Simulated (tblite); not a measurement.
# IPEA1-xTB run of C2H8FNSi (SMILES CN[SiH](C)F)

Aim: the energy change on altering one bond length of C2H8FNSi at IPEA1-xTB, from 2 runs. 

The calculation is run with tblite 0.8.0.

30 further runs of the same task are left out: 30 set aside as unsound or not needed.

## (1) The system as given

C2H8FNSi has 13 atoms, charge 0, and is taken as a singlet. SMILES: `CN[SiH](C)F`. Geometry: relaxed at PBE0-D4/def2-TZVP. This is one conformer, not always the lowest.

Bond lengths: C1–N2 1.448 Å, N2–Si3 1.699 Å, Si3–C4 1.854 Å, Si3–F5 1.611 Å, C1–H6 1.092 Å, C1–H7 1.094 Å, C1–H8 1.096 Å, N2–H9 1.008 Å, Si3–H10 1.483 Å, C4–H11 1.093 Å, C4–H12 1.093 Å, C4–H13 1.092 Å. Some angles: C1–N2–Si3 126.6°, N2–Si3–C4 111.6°, N2–Si3–F5 113.3°, C4–Si3–F5 105.8°, C1–N2–H9 113.5°, Si3–N2–H9 117.3°, N2–C1–H6 109.8°, N2–C1–H7 111.2°, N2–C1–H8 113.1°, N2–Si3–H10 106.4°.

## (2) Energy and forces at IPEA1-xTB

The input, geom.xyz:

```xyz
13

C     -1.787900     0.142200    -0.366600
N     -0.546800    -0.176800    -1.040000
Si     1.024200     0.136800    -0.473100
C      1.209100    -0.322700     1.313700
F      1.439200     1.690700    -0.571000
H     -1.615300     0.220200     0.708700
H     -2.532000    -0.645900    -0.515500
H     -2.224400     1.091700    -0.697600
H     -0.657500    -0.343800    -2.027500
H      1.948100    -0.582300    -1.383200
H      0.548800     0.271100     1.950800
H      2.233900    -0.137100     1.643900
H      0.981200    -1.378800     1.472200
```

The input, job.py:

```python
import json
import numpy as np
from ase.io import read
from tblite.ase import TBLite
from ase.units import kJ, mol as mol_
from ase.units import Debye

molecule = read("geom.xyz")
start = molecule.get_positions()

molecule.calc = TBLite(method="IPEA1-xTB", accuracy=0.1, spin_polarization=1.0)
print(f"Potential energy: {molecule.get_potential_energy() / (kJ / mol_):.6f} kJ/mol")
print(f"Dipole: {np.linalg.norm(molecule.get_dipole_moment()) / Debye:.4f} D")
for a, q in zip(molecule, molecule.get_charges()):
    print(f"{a.symbol}{a.index + 1} {q:+.4f}")
print("Forces (eV/angstrom):")
for a, F in zip(molecule, molecule.get_forces()):
    print(f"{a.symbol:<2} {F[0]:11.6f} {F[1]:11.6f} {F[2]:11.6f}")
json.dump(dict(energy=molecule.get_potential_energy(), forces=molecule.get_forces().tolist(), dipole=molecule.get_dipole_moment().tolist(), charges=molecule.get_charges().tolist(),
               symbols=molecule.get_chemical_symbols(), start=start.tolist(), final=molecule.positions.tolist()), open("results.json", "w"))
```

Started as:

```console
$ python job.py
```

What it wrote:

```text
------------------------------------------------------------
  cycle        total energy    energy error   density error
------------------------------------------------------------
      1     -20.39353179384  -2.0637936E+01   3.7814448E-01
      2     -20.55405246048  -1.6052067E-01   2.0783116E-01
      3     -20.52413421543   2.9918245E-02   1.2295320E-01
      4     -20.60334381594  -7.9209601E-02   1.0113759E-02
      5     -20.60413794468  -7.9412874E-04   3.6487077E-03
      6     -20.60422149408  -8.3549401E-05   8.3191741E-04
      7     -20.60422265854  -1.1644569E-06   3.2483030E-04
      8     -20.60422320059  -5.4205490E-07   1.0924861E-04
      9     -20.60422323382  -3.3224538E-08   3.8157802E-05
     10     -20.60422323770  -3.8844803E-09   6.6276400E-06
     11     -20.60422323777  -7.1331385E-11   2.9945255E-06
     12     -20.60422323783  -5.8612670E-11   2.2718194E-07
------------------------------------------------------------

 total:                                   0.036 sec
Potential energy: -54096.380668 kJ/mol
Dipole: 2.5265 D
C1 +0.0093
N2 -0.2824
Si3 +0.2846
C4 -0.1047
F5 -0.1961
H6 +0.0333
H7 +0.0292
H8 +0.0248
H9 +0.1705
H10 -0.0582
H11 +0.0320
H12 +0.0289
H13 +0.0288
Forces (eV/angstrom):
C    -0.840850   -0.105420    0.337856
N     0.717069    0.489960    0.307641
Si    1.162482   -0.070403   -1.625522
C    -0.022553   -0.081570   -0.117346
F    -0.081943   -0.351621   -0.024441
H     0.117956    0.029879   -0.093739
H     0.029548   -0.031144   -0.131287
H     0.206992   -0.111349   -0.141328
H    -0.588143   -0.186638   -0.494352
H    -0.837530    0.671746    0.714878
H    -0.018056   -0.031046    0.369384
H     0.113434   -0.073258    0.424108
H     0.041594   -0.149137    0.474149
```

It took 1.3 s on 1 thread of Intel Xeon at 2.50GHz (Skylake/Cascade Lake), shared host.

## (3) The distorted shape

The input, calc.py:

```python
import json
import numpy as np
from tblite.interface import Calculator

symbols = ["C", "N", "Si", "C", "F", "H", "H", "H", "H", "H", "H", "H", "H"]
numbers = np.array([6, 7, 14, 6, 9, 1, 1, 1, 1, 1, 1, 1, 1])
positions = np.array([  # bohr
    [-3.211291, 0.521181, 0.800078],
    [-0.865952, -0.081642, -0.472464],
    [2.102808, 0.510976, 0.598822],
    [2.452218, -0.357353, 3.975385],
    [2.887044, 3.447422, 0.413818],
    [-2.885124, 0.668579, 2.832100],
    [-4.617436, -0.968112, 0.518698],
    [-4.036156, 2.315476, 0.174579],
    [-1.242495, -0.649688, -3.831420],
    [3.848726, -0.847926, -1.121018],
    [1.204432, 0.764766, 5.179329],
    [4.388810, -0.006620, 4.599372],
    [2.021550, -2.353093, 4.274906],
])

xtb = Calculator("IPEA1-xTB", numbers, positions, charge=0, uhf=0)
xtb.set("accuracy", 0.1)
xtb.add("spin-polarization", 1.0)
result = xtb.singlepoint()

print(f"E(total): {result.get('energy'):.8f} Eh")
eps = np.atleast_2d(result.get("orbital-energies")) * 27.211386
occ = np.atleast_2d(result.get("orbital-occupations"))
filled = occ.sum(axis=0) if eps.shape[0] == 1 else occ[0]
homo = np.nonzero(filled > 0.5)[0].max()
print("  MO   occupation   energy/eV")
for i in range(max(0, homo - 4), min(eps.shape[1], homo + 5)):
    print(f"{i + 1:4d} {filled[i]:10.4f} {eps[0, i]:12.4f}")
mu = result.get("dipole") * 2.541746
print(f"|mu|: {np.linalg.norm(mu):.4f} D, components " + " ".join(f"{c:.4f}" for c in mu))
q = result.get("charges")
g = result.get("gradient")
print("atom     charge      dE/dx        dE/dy        dE/dz   (Eh/bohr)")
for i, s in enumerate(symbols):
    print(f"{s:<2}{i + 1:<3} {q[i]:9.4f} {g[i, 0]:12.7f} {g[i, 1]:12.7f} {g[i, 2]:12.7f}")
print(f"gradient norm {np.linalg.norm(g):.6f} Eh/bohr")
out = {k: np.asarray(result.get(k)).tolist() for k in ("energy", "gradient", "charges", "dipole", "orbital-energies", "orbital-occupations")}
out.update(symbols=symbols, positions=(positions * 0.529177210903).tolist())
json.dump(out, open("results.json", "w"))
```

Started as:

```console
$ python calc.py
```

What it wrote:

```text
------------------------------------------------------------
  cycle        total energy    energy error   density error
------------------------------------------------------------
      1     -20.09900220519  -2.0315014E+01   3.9329024E-01
      2     -20.20860135079  -1.0959915E-01   2.3171856E-01
      3     -20.26153632473  -5.2934974E-02   1.8933090E-01
      4     -20.44574175501  -1.8420543E-01   9.0007811E-03
      5     -20.44649450838  -7.5275337E-04   4.8630690E-03
      6     -20.44667071002  -1.7620164E-04   1.1608034E-03
      7     -20.44667617864  -5.4686232E-06   4.1533309E-04
      8     -20.44667710046  -9.2181135E-07   1.0741091E-04
      9     -20.44667714882  -4.8366129E-08   3.7467409E-05
     10     -20.44667715920  -1.0373263E-08   1.5133308E-05
     11     -20.44667715983  -6.3050010E-10   7.8495263E-06
     12     -20.44667716034  -5.1289462E-10   1.6233215E-06
------------------------------------------------------------

 total:                                   0.039 sec
E(total): -20.44667716 Eh
  MO   occupation   energy/eV
  12     1.0000     -13.9402
  13     1.0000     -13.5221
  14     1.0000     -12.6236
  15     1.0000     -11.8154
  16     1.0000     -11.3589
  17     0.0000      -8.7937
  18     0.0000      -5.4630
  19     0.0000      -4.7726
  20     0.0000      -2.9806
|mu|: 2.7084 D, components -2.0011 -1.2060 1.3699
atom     charge      dE/dx        dE/dy        dE/dz   (Eh/bohr)
C 1      0.0127    0.0090109    0.0064885    0.0186148
N 2     -0.2522    0.0033359    0.0028677    0.0509452
Si3      0.2819   -0.0121039    0.0044430    0.0531642
C 4     -0.0975    0.0026907    0.0028870   -0.0017483
F 5     -0.1981    0.0014545    0.0067061    0.0001157
H 6      0.0556   -0.0052211    0.0003833    0.0007894
H 7      0.0203   -0.0005527    0.0001190    0.0004682
H 8      0.0183   -0.0043539    0.0021367    0.0013111
H 9      0.1353   -0.0085139   -0.0170460   -0.0884446
H 10    -0.0689    0.0164653   -0.0132322   -0.0144519
H 11     0.0320    0.0002070    0.0009892   -0.0064588
H 12     0.0314   -0.0017095    0.0010349   -0.0057449
H 13     0.0293   -0.0007094    0.0022227   -0.0085601
gradient norm 0.123271 Eh/bohr
```

Wall time 0.37 s (1 thread of Intel Xeon at 2.50GHz (Skylake/Cascade Lake), shared host).

## (4) What came out

At IPEA1-xTB:

| quantity | value |
| --- | --- |
| first shape: total energy | -20.60422 Eh |
| first shape: dipole moment | 2.53 D |
| first shape: largest force on an atom | 2.000 eV/Å |
| distorted shape: total energy | -20.44668 Eh |
| distorted shape: dipole moment | 2.71 D |
| distorted shape: HOMO energy | -11.36 eV |
| distorted shape: LUMO energy | -8.79 eV |
| distorted shape: HOMO–LUMO gap | 2.57 eV |
| distorted shape: largest force on an atom | 4.652 eV/Å |
| energy change with the N2–H9 bond stretched from 1.008 to 1.814 Å | 4.287 eV |

**Reading.** With the N2–H9 bond stretched from 1.008 to 1.814 Å the energy rises by 4.29 eV (414 kJ/mol). The first shape isn't relaxed at this level, so the change isn't measured from a minimum. The largest force (first shape) is 2.00 eV/Å: the shape isn't a stationary point for this species at this level.
